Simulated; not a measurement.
# K2NaCl3: the cost of one run

Program: an electronic-structure code. Level of theory: DFT PBE, scalar-relativistic, plane waves, PAW. These are calculated values, not measurements.

**1. Starting point**

Symmetry: I4/mmm, No. 139, tetragonal system. The conventional cell has a = 4.406 Å, b = 4.406 Å, c = 18.335 Å, α = 90.00°, β = 90.00°, γ = 90.00°. K (site symmetry 4mm) is surrounded by 6 Cl at 3.04 to 3.23 Å. Na (site symmetry 4/mmm) is surrounded by 6 Cl at 2.90 to 3.12 Å. Cl (site symmetry 4mm) is surrounded by 1 Na at 2.90 Å and 5 K at 3.12 to 3.23 Å. Around Cl (site symmetry 4/mmm) lie 2 K at 3.04 Å and 4 Na at 3.12 Å.

Structure file:

```cif
data_structure
_symmetry_space_group_name_H-M 'P 1'
_symmetry_Int_Tables_number 1
_cell_length_a 11.5136
_cell_length_b 11.5136
_cell_length_c 12.4608
_cell_angle_alpha 74.302
_cell_angle_beta 74.302
_cell_angle_gamma 65.522
_cell_volume 1423.44
loop_
_atom_site_label
_atom_site_type_symbol
_atom_site_fract_x
_atom_site_fract_y
_atom_site_fract_z
_atom_site_occupancy
K1 K 0.66574 0.66574 0.16713 1
K2 K 0.16574 0.16574 0.16713 1
K3 K 0.41574 0.91574 0.41713 1
K4 K 0.91574 0.41574 0.41713 1
K5 K 0.16574 0.16574 0.66713 1
K6 K 0.66574 0.66574 0.66713 1
K7 K 0.91574 0.41574 0.91713 1
K8 K 0.41574 0.91574 0.91713 1
K9 K 0.33426 0.33426 0.33287 1
K10 K 0.83426 0.83426 0.33287 1
K11 K 0.08426 0.58426 0.58287 1
K12 K 0.58426 0.08426 0.58287 1
K13 K 0.83426 0.83426 0.83287 1
K14 K 0.33426 0.33426 0.83287 1
K15 K 0.58426 0.08426 0.08287 1
K16 K 0.08426 0.58426 0.08287 1
Na1 Na 0.00000 0.00000 0.00000 1
Na2 Na 0.50000 0.50000 0.00000 1
Na3 Na 0.75000 0.25000 0.25000 1
Na4 Na 0.25000 0.75000 0.25000 1
Na5 Na 0.50000 0.50000 0.50000 1
Na6 Na 0.00000 0.00000 0.50000 1
Na7 Na 0.25000 0.75000 0.75000 1
Na8 Na 0.75000 0.25000 0.75000 1
Cl1 Cl 0.15791 0.15791 0.42105 1
Cl2 Cl 0.65791 0.65791 0.42105 1
Cl3 Cl 0.90791 0.40791 0.67105 1
Cl4 Cl 0.40791 0.90791 0.67105 1
Cl5 Cl 0.65791 0.65791 0.92105 1
Cl6 Cl 0.15791 0.15791 0.92105 1
Cl7 Cl 0.40791 0.90791 0.17105 1
Cl8 Cl 0.90791 0.40791 0.17105 1
Cl9 Cl 0.84209 0.84209 0.07895 1
Cl10 Cl 0.34209 0.34209 0.07895 1
Cl11 Cl 0.59209 0.09209 0.32895 1
Cl12 Cl 0.09209 0.59209 0.32895 1
Cl13 Cl 0.34209 0.34209 0.57895 1
Cl14 Cl 0.84209 0.84209 0.57895 1
Cl15 Cl 0.09209 0.59209 0.82895 1
Cl16 Cl 0.59209 0.09209 0.82895 1
Cl17 Cl 0.50000 0.50000 0.25000 1
Cl18 Cl 0.00000 0.00000 0.25000 1
Cl19 Cl 0.25000 0.75000 0.50000 1
Cl20 Cl 0.75000 0.25000 0.50000 1
Cl21 Cl 0.00000 0.00000 0.75000 1
Cl22 Cl 0.50000 0.50000 0.75000 1
Cl23 Cl 0.75000 0.25000 0.00000 1
Cl24 Cl 0.25000 0.75000 0.00000 1
```

The runs take a perfect supercell of 48 atoms; the defect goes to fractional position (0.158, 0.158, 0.421).

**2. The perfect supercell**

Contents of input.yaml:

```yaml
crystal:
  lattice:
    - [6.608358, -2.202786, -9.167381]
    - [-2.202786, 6.608358, -9.167381]
    - [8.811144, 8.811144, 0.0]
  atoms:
    - { symbol: K, position: [0.665744, 0.665744, 0.167128] }
    - { symbol: K, position: [0.165744, 0.165744, 0.167128] }
    - { symbol: K, position: [0.415744, 0.915744, 0.417128] }
    - { symbol: K, position: [0.915744, 0.415744, 0.417128] }
    - { symbol: K, position: [0.165744, 0.165744, 0.667128] }
    - { symbol: K, position: [0.665744, 0.665744, 0.667128] }
    - { symbol: K, position: [0.915744, 0.415744, 0.917128] }
    - { symbol: K, position: [0.415744, 0.915744, 0.917128] }
    - { symbol: K, position: [0.334256, 0.334256, 0.332872] }
    - { symbol: K, position: [0.834256, 0.834256, 0.332872] }
    - { symbol: K, position: [0.084256, 0.584256, 0.582872] }
    - { symbol: K, position: [0.584256, 0.084256, 0.582872] }
    - { symbol: K, position: [0.834256, 0.834256, 0.832872] }
    - { symbol: K, position: [0.334256, 0.334256, 0.832872] }
    - { symbol: K, position: [0.584256, 0.084256, 0.082872] }
    - { symbol: K, position: [0.084256, 0.584256, 0.082872] }
    - { symbol: Na, position: [0.0, 0.0, 0.0] }
    - { symbol: Na, position: [0.5, 0.5, 0.0] }
    - { symbol: Na, position: [0.75, 0.25, 0.25] }
    - { symbol: Na, position: [0.25, 0.75, 0.25] }
    - { symbol: Na, position: [0.5, 0.5, 0.5] }
    - { symbol: Na, position: [0.0, 0.0, 0.5] }
    - { symbol: Na, position: [0.25, 0.75, 0.75] }
    - { symbol: Na, position: [0.75, 0.25, 0.75] }
    - { symbol: Cl, position: [0.15791, 0.15791, 0.421045] }
    - { symbol: Cl, position: [0.65791, 0.65791, 0.421045] }
    - { symbol: Cl, position: [0.90791, 0.40791, 0.671045] }
    - { symbol: Cl, position: [0.40791, 0.90791, 0.671045] }
    - { symbol: Cl, position: [0.65791, 0.65791, 0.921045] }
    - { symbol: Cl, position: [0.15791, 0.15791, 0.921045] }
    - { symbol: Cl, position: [0.40791, 0.90791, 0.171045] }
    - { symbol: Cl, position: [0.90791, 0.40791, 0.171045] }
    - { symbol: Cl, position: [0.84209, 0.84209, 0.078955] }
    - { symbol: Cl, position: [0.34209, 0.34209, 0.078955] }
    - { symbol: Cl, position: [0.59209, 0.09209, 0.328955] }
    - { symbol: Cl, position: [0.09209, 0.59209, 0.328955] }
    - { symbol: Cl, position: [0.34209, 0.34209, 0.578955] }
    - { symbol: Cl, position: [0.84209, 0.84209, 0.578955] }
    - { symbol: Cl, position: [0.09209, 0.59209, 0.828955] }
    - { symbol: Cl, position: [0.59209, 0.09209, 0.828955] }
    - { symbol: Cl, position: [0.5, 0.5, 0.25] }
    - { symbol: Cl, position: [0.0, 0.0, 0.25] }
    - { symbol: Cl, position: [0.25, 0.75, 0.5] }
    - { symbol: Cl, position: [0.75, 0.25, 0.5] }
    - { symbol: Cl, position: [0.0, 0.0, 0.75] }
    - { symbol: Cl, position: [0.5, 0.5, 0.75] }
    - { symbol: Cl, position: [0.75, 0.25, 0.0] }
    - { symbol: Cl, position: [0.25, 0.75, 0.0] }
basis:
  ecutwfc: 420
  fft_grid_basis: typed
kpoints:
  mp_grid: { grid: [1, 1, 1] }
hamiltonian:
  xc: pbe
scf:
  occupations: { method: gaussian, width: 0.05 }
output:
  forces: true
  stress: false
  eigenvalues: true
  bader: false
  write_density: true
  volumetric_format: npy
```

The run is started by

```bash
dft run input.yaml --threads 4 --pin off --max-ram 10240MiB --backend cpu --events-out ev --progress --plain --runs-dir out
```

What time and memory should one allow on 4 threads of Arm Neoverse V1, shared host?

About 7 s, with a peak of 1.3 GiB.
